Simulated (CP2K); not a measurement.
**CH5GeO (SMILES [CH3][GeH][OH]): a chain of runs**

Wanted: a structure relaxation (GFN2-xTB), then a geometry optimisation, then a band of images between two shapes (GFN2-xTB) of CH5GeO. 

The results are computed with CP2K 2026.2.

2 further runs of the same task are left out: 2 set aside as unsound or not needed.

**1. The system as given**

CH5GeO has 8 atoms, charge 0, and is taken as a doublet. As SMILES, `[CH3][GeH][OH]`. Geometry: relaxed at PBE0-D4/def2-TZVP. This is one conformer, not always the lowest. The run starts from this shape.

Bond lengths: C1–Ge2 1.954 Å, Ge2–O3 1.792 Å, C1–H4 1.090 Å, C1–H5 1.092 Å, C1–H6 1.090 Å, Ge2–H7 1.564 Å, O3–H8 0.960 Å. Angles: C1–Ge2–O3 103.5°, C1–Ge2–H7 112.3°, O3–Ge2–H7 107.9°, Ge2–C1–H4 110.3°, Ge2–C1–H5 108.7°, Ge2–C1–H6 109.9°, Ge2–O3–H8 112.7°, H4–C1–H5 109.5°, H4–C1–H6 109.3°, H5–C1–H6 109.1°.

**2. A geometry optimisation at GFN2-xTB (run 1)**

Input file calc.inp:

```
&GLOBAL
    PROJECT_NAME calc
    RUN_TYPE GEO_OPT
    PRINT_LEVEL LOW
&END GLOBAL

&FORCE_EVAL
    METHOD QS
    &DFT
        MULTIPLICITY 2
        LSD T
        &QS
            METHOD XTB
            EPS_DEFAULT 1.0E-10
            &XTB
                GFN_TYPE TBLITE
                &TBLITE
                    METHOD GFN2
                &END TBLITE
                CHECK_ATOMIC_CHARGES F
            &END XTB
        &END QS
        &POISSON
            PERIODIC NONE
            POISSON_SOLVER ANALYTIC
        &END POISSON
        &SCF
            SCF_GUESS ATOMIC
            EPS_SCF 1.0E-06
            MAX_SCF 150
            ADDED_MOS 2
            &DIAGONALIZATION
                ALGORITHM STANDARD
            &END DIAGONALIZATION
            &MIXING
                METHOD DIRECT_P_MIXING
                ALPHA 0.4
            &END MIXING
        &END SCF
        &PRINT
            &MOMENTS
                PERIODIC F
                REFERENCE COM
                MAX_MOMENT 1
            &END MOMENTS
            &MULLIKEN OFF
            &END MULLIKEN
            &HIRSHFELD OFF
            &END HIRSHFELD
        &END PRINT
    &END DFT
    &SUBSYS
        &CELL
            ABC 19.1 20.1 18.3
            PERIODIC NONE
        &END CELL
        &COORD
            C     -0.669700     0.837400    -0.542800
            Ge     0.882200    -0.278900    -0.139000
            O      0.160100    -1.768900     0.546400
            H     -0.349800     1.807700    -0.923500
            H     -1.247600     0.978300     0.373300
            H     -1.296000     0.347300    -1.287700
            H      1.802100     0.357700     0.954000
            H      0.810900    -2.337900     0.963600
        &END COORD
        &TOPOLOGY
            &CENTER_COORDINATES
            &END CENTER_COORDINATES
        &END TOPOLOGY
    &END SUBSYS
&END FORCE_EVAL

&MOTION
    &GEO_OPT
        OPTIMIZER BFGS
        MAX_ITER 100
        MAX_FORCE 4.5E-04
        RMS_FORCE 3.0E-04
    &END GEO_OPT
    &PRINT
        &TRAJECTORY
            &EACH
                GEO_OPT 1
            &END EACH
        &END TRAJECTORY
        &FORCES ON
            &EACH
                GEO_OPT 1
            &END EACH
        &END FORCES
        &RESTART OFF
        &END RESTART
        &RESTART_HISTORY OFF
        &END RESTART_HISTORY
    &END PRINT
&END MOTION
```

Started as:

```sh
$ OMP_NUM_THREADS=1 cp2k.psmp calc.inp > calc.out
```

The log of the run:

```text
CP2K| version string:                                       CP2K version 2026.2
 CP2K| Input file name                                                  calc.inp

 GLOBAL| Basis set file name                                           BASIS_SET
 GLOBAL| Potential file name                                           POTENTIAL
 GLOBAL| Coordinate file name                                      __STD_INPUT__
 GLOBAL| Method name                                                        CP2K
 GLOBAL| Project name                                                       calc
 GLOBAL| Run type                                                        GEO_OPT
 GLOBAL| FFT library                                                       FFTW3
 GLOBAL| Diagonalization library                                       ScaLAPACK
 GLOBAL| Global print level                                                  LOW
 GLOBAL| Total number of message passing processes                             1
 GLOBAL| Number of threads for this process                                    1
 GLOBAL| CPU model name                                                  UNKNOWN

 GENERATE|  Preliminary Number of Bonds generated:                             0
 GENERATE|  Achieved consistency in connectivity generation.

                  #####   #####        #     #   #     #       #
                 #     # #     #      #    ##### #     #   # #####  ####
                 #     # #           #       #   ###   #       #   #    #
                 #     #  #####     #        #   #  #  #   #   #   ######
                 #   # #       #   #         #   #   # #   #   #   #
                 #    #  #     #  #          #   #  #  # # #   #    #   #
                  #### #  #####  #           #   ###   ##  #   #     ###

                                   GFN2-xTB
                                 Version 0.0

 TOTAL NUMBERS AND MAXIMUM NUMBERS

  Total number of            - Atomic kinds:                                   4
                             - Atoms:                                          8
                             - Shell sets:                                    12
                             - Shells:                                        12
                             - Primitive Cartesian functions:                 42
                             - Cartesian basis functions:                     23
                             - Spherical basis functions:                     22

  Maximum angular momentum of the orbital basis functions:                     2

 SCF PARAMETERS         Density guess:                                    ATOMIC
                        --------------------------------------------------------
                        max_scf:                                             150
                        max_scf_history:                                       0
                        max_diis:                                              4
                        --------------------------------------------------------
                        eps_scf:                                        1.00E-06
                        eps_scf_history:                                0.00E+00
                        eps_diis:                                       1.00E-01
                        eps_eigval:                                     1.00E-05
                        --------------------------------------------------------
                        level_shift [a.u.]:                             0.000000
                        added MOs                                        12    2
                        --------------------------------------------------------
                        Mixing method:                           DIRECT_P_MIXING
                        --------------------------------------------------------
                        Smear method:                                FERMI_DIRAC
                        Electronic temperature [K]:                        300.0
                        Electronic temperature [a.u.]:                  9.50E-04
                        Accuracy threshold:                             1.00E-06
                        --------------------------------------------------------
                        No outer SCF

 BFGS| Use rational function optimization for step estimation:                NO
 BFGS| Use model Hessian for initial guess:                                  YES
 BFGS| Restart Hessian:                                                       NO
 BFGS| Trust radius:                                                       0.472

 *******************************************************************************
 ***                     STARTING GEOMETRY OPTIMIZATION                      ***
 ***                                   BFGS                                  ***
 *******************************************************************************

 Extrapolation method: initial_guess

 Spin 1

 Number of electrons:                                                         10
 Number of occupied orbitals:                                                 10
 Number of molecular orbitals:                                                22

 Spin 2

 Number of electrons:                                                          9
 Number of occupied orbitals:                                                  9
 Number of molecular orbitals:                                                11

 Number of orbital functions:                                                 22
 Number of independent orbital functions:                                     22

 SCF WAVEFUNCTION OPTIMIZATION

[... 24 lines left out ...]
  Self-consistent dispersion energy:                           -0.00321225967282
[... 10 lines left out ...]
 TB_DIPOLE| Moment [a.u.]           0.38348724       0.18214419      -0.12911786
[... 56 lines left out ...]
  Electrostatic energy:                                         0.02372179020989
[... 10 lines left out ...]
 TB_DIPOLE| Ref. Point [Bohr]      18.68175334      18.79850658      17.37111430
[... 24 lines left out ...]
 OPT| RMS step size is converged                                              NO
[... 52 lines left out ...]
  Repulsive potential energy:                                   0.07889563454879
[... 10 lines left out ...]
 TB_DIPOLE| Dipole type                                             non-periodic
[... 24 lines left out ...]
 OPT| Convergence limit for RMS step size                           0.0015000000
[... 51 lines left out ...]
  Core Hamiltonian energy:                                    -10.75926020036298
[... 9 lines left out ...]
  Total energy (extrapolated to T->0):                        -10.66400961423695
[... 23 lines left out ...]
 OPT| Maximum step size is converged                                          NO
[... 51 lines left out ...]
  *** SCF run converged in    10 steps ***
[... 10 lines left out ...]
  Total energy:                                               -10.66412644540912
[... 23 lines left out ...]
 OPT| Convergence limit for maximum step size                       0.0030000000
[... 39 lines left out ...]
  Step     Update method      Time    Convergence         Total energy    Change
[... 20 lines left out ...]
  Fermi energy:                                                -0.33270250661931
[... 15 lines left out ...]
 OPT| Total energy [hartree]                                      -10.6641605570
[... 22 lines left out ...]
 OPT| RMS gradient is converged                                               NO
[... 46 lines left out ...]
  Electronic entropic energy:                                  -0.00000683117381
[... 9 lines left out ...]
 TB_DIPOLE| Derivative [a.u.]       0.00000000       0.00000000       0.00000000
[... 28 lines left out ...]
 OPT| Convergence limit for RMS gradient                            0.0003000000
[... 45 lines left out ...]
  Non-self consistent dispersion energy:                        0.00000101002307
[... 10 lines left out ...]
 TB_DIPOLE| Moment [Debye]          0.89061092       0.17692895      -0.53278067
[... 26 lines left out ...]
 OPT| Maximum gradient is converged                                           NO
[... 47 lines left out ...]
  Self-consistent dispersion energy:                           -0.00327256807126
[... 10 lines left out ...]
 TB_DIPOLE| Moment [a.u.]           0.34924893       0.07001775      -0.20729802
[... 26 lines left out ...]
 OPT| Convergence limit for maximum gradient                        0.0004500000
[... 46 lines left out ...]
  Electrostatic energy:                                         0.02304876807822
[... 10 lines left out ...]
 TB_DIPOLE| Ref. Point [Bohr]      18.74685341      18.81749826      17.32154765
[... 24 lines left out ...]
 OPT| RMS step size is converged                                              NO
[... 49 lines left out ...]
  Repulsive potential energy:                                   0.07964253873514
[... 10 lines left out ...]
 TB_DIPOLE| Dipole type                                             non-periodic
[... 24 lines left out ...]
 OPT| Convergence limit for RMS step size                           0.0015000000
[... 49 lines left out ...]
  Core Hamiltonian energy:                                    -10.75968817518717
[... 9 lines left out ...]
  Total energy (extrapolated to T->0):                        -10.66425257724965
[... 23 lines left out ...]
 OPT| Maximum step size is converged                                          NO
[... 50 lines left out ...]
  *** SCF run converged in     9 steps ***
[... 10 lines left out ...]
  Total energy:                                               -10.66425678073767
[... 23 lines left out ...]
 OPT| Convergence limit for maximum step size                       0.0030000000
[... 39 lines left out ...]
  Step     Update method      Time    Convergence         Total energy    Change
[... 18 lines left out ...]
  Fermi energy:                                                -0.33295599306784
[... 1 line left out ...]
  Total energy:                                               -10.66425716479837
  Total energy (extrapolated to T->0):                        -10.66425377733770

 TB_DIPOLE| Dipole type                                             non-periodic
 TB_DIPOLE| Ref. Point [Bohr]      18.75136947      18.82208991      17.32264195
 TB_DIPOLE| Moment [a.u.]           0.34814108       0.07140792      -0.20511686
 TB_DIPOLE| Moment [Debye]          0.88488626       0.18150081      -0.52135500
 TB_DIPOLE| Derivative [a.u.]       0.00000000       0.00000000       0.00000000

 ENERGY| Total FORCE_EVAL ( QS ) energy [hartree]            -10.664257164798370

 OPT| **************************************************************************
 OPT| Step number                                                             13
 OPT| Optimization method                                                   BFGS
 OPT| Total energy [hartree]                                      -10.6642571648
 OPT| Effective energy change [hartree]                            -0.0000003841
 OPT| Predicted energy change [hartree]                            -0.0000002708
 OPT| Scaling factor                                                0.0000000000
 OPT| Step size                                                     0.0027062410
 OPT| Trust radius                                                  0.4724315332
 OPT| Decrease in energy                                                     YES
 OPT| Used time [s]                                                        0.033
 OPT|
 OPT| Maximum step size                                             0.0027062410
 OPT| Convergence limit for maximum step size                       0.0030000000
 OPT| Maximum step size is converged                                         YES
 OPT|
 OPT| RMS step size                                                 0.0008974120
 OPT| Convergence limit for RMS step size                           0.0015000000
 OPT| RMS step size is converged                                             YES
 OPT|
 OPT| Maximum gradient                                              0.0001176829
 OPT| Convergence limit for maximum gradient                        0.0004500000
 OPT| Maximum gradient is converged                                          YES
 OPT|
 OPT| RMS gradient                                                  0.0000506658
 OPT| Convergence limit for RMS gradient                            0.0003000000
 OPT| RMS gradient is converged                                              YES
 OPT| **************************************************************************
 OPT| Estimated peak process memory after this step [MiB]                    141

 *******************************************************************************
 ***                    GEOMETRY OPTIMIZATION COMPLETED                      ***
 *******************************************************************************

 write_final_structure: Optimization converged, writing XYZ file gladly:
  calc-FINAL-1_13.xyz

 write_final_structure: Optimization converged, writing CIF file gladly:
  calc-FINAL-1_13.cif

 write_final_structure: Done!

                    Reevaluating energy at the minimum

 Extrapolation method: ASPC

 Spin 1

 Number of electrons:                                                         10
 Number of occupied orbitals:                                                 10
 Number of molecular orbitals:                                                22

 Spin 2

 Number of electrons:                                                          9
 Number of occupied orbitals:                                                 10
 Number of molecular orbitals:                                                11

 Number of orbital functions:                                                 22
 Number of independent orbital functions:                                     22

 SCF WAVEFUNCTION OPTIMIZATION

  Step     Update method      Time    Convergence         Total energy    Change
  ------------------------------------------------------------------------------
     1 TBLite/Diag 0.40E+00    0.0     0.00013828       -10.6642571648 -1.07E+01
     2 TBLite/Diag 0.40E+00    0.0     0.00000077       -10.6642571648  1.42E-14

  *** SCF run converged in     2 steps ***

  Core Hamiltonian energy:                                    -10.75967105018210
  Repulsive potential energy:                                   0.07965016401349
  Electrostatic energy:                                         0.02309223643758
  Self-consistent dispersion energy:                           -0.00327106251988
  Non-self consistent dispersion energy:                        0.00000100603114
  Correction for halogen bonding:                               0.00000000000000
  Electronic entropic energy:                                  -0.00000677490531
  Fermi energy:                                                -0.33295605897515

  Total energy:                                               -10.66425716479742
  Total energy (extrapolated to T->0):                        -10.66425377734476

 TB_DIPOLE| Dipole type                                             non-periodic
 TB_DIPOLE| Ref. Point [Bohr]      18.75136947      18.82208991      17.32264195
 TB_DIPOLE| Moment [a.u.]           0.34813739       0.07140929      -0.20511698
 TB_DIPOLE| Moment [Debye]          0.88487690       0.18150429      -0.52135532
 TB_DIPOLE| Derivative [a.u.]       0.00000000       0.00000000       0.00000000

 ENERGY| Total FORCE_EVAL ( QS ) energy [hartree]            -10.664257164797419

 MEMORY| Estimated peak process memory [MiB]                                 141

 -------------------------------------------------------------------------------
 -                                                                             -
 -                                T I M I N G                                  -
 -                                                                             -
 -------------------------------------------------------------------------------
 SUBROUTINE                       CALLS  ASD         SELF TIME        TOTAL TIME
                                MAXIMUM       AVERAGE  MAXIMUM  AVERAGE  MAXIMUM
 CP2K                                 1  1.0    0.003    0.003    0.590    0.590
 cp_geo_opt                           1  2.0    0.000    0.000    0.583    0.583
 geoopt_bfgs                          1  3.0    0.003    0.003    0.583    0.583
 cp_eval_at                          15  4.0    0.002    0.002    0.570    0.570
 qs_forces                           14  5.0    0.001    0.001    0.554    0.554
 qs_energies                         15  5.9    0.001    0.001    0.537    0.537
 scf_env_do_scf                      15  6.9    0.000    0.000    0.416    0.416
 scf_env_do_scf_inner_loop          142  8.0    0.040    0.040    0.415    0.415
 qs_scf_new_mos                     142  9.0    0.002    0.002    0.291    0.291
 cp_dbcsr_plus_fm_fm_t              342 10.8    0.003    0.003    0.198    0.198
 calculate_dm_sparse                314 10.0    0.001    0.001    0.183    0.183
 dbcsr_multiply_generic             462 12.0    0.011    0.011    0.181    0.181
 make_m2s                           924 13.0    0.006    0.006    0.087    0.087
 init_scf_run                        15  6.9    0.000    0.000    0.086    0.086
 scf_env_initial_rho_setup           15  7.9    0.000    0.000    0.083    0.083
 -------------------------------------------------------------------------------

 -------------------------------------------------------------------------------
```

It took 0.83 s on 1 thread of Arm Neoverse V1, shared host.

Steps, from the record of the run:

```tsv
step	energy from the first frame kept (eV)	largest force (eV/Å)
1	0.0000	0.5295
2	-0.0170	0.2068
3	-0.0251	0.1198
4	-0.0282	0.0952
5	-0.0292	0.0660
6	-0.0301	0.0592
7	-0.0310	0.0607
8	-0.0315	0.0432
9	-0.0316	0.0232
10	-0.0317	0.0142
11	-0.0317	0.0109
12	-0.0318	0.0087
13	-0.0318	0.0077
14	-0.0318	0.0077
```

After the run. Bond lengths: C1–Ge2 2.036 Å, Ge2–O3 1.786 Å, C1–H4 1.084 Å, C1–H5 1.085 Å, C1–H6 1.085 Å, Ge2–H7 1.644 Å, O3–H8 0.953 Å. Angles: C1–Ge2–O3 97.7°, C1–Ge2–H7 107.1°, O3–Ge2–H7 101.5°, Ge2–C1–H4 110.9°, Ge2–C1–H5 106.4°, Ge2–C1–H6 109.8°, Ge2–O3–H8 119.7°, H4–C1–H5 110.3°, H4–C1–H6 109.8°, H5–C1–H6 109.5°.

(Continued in part 2 of 3.)
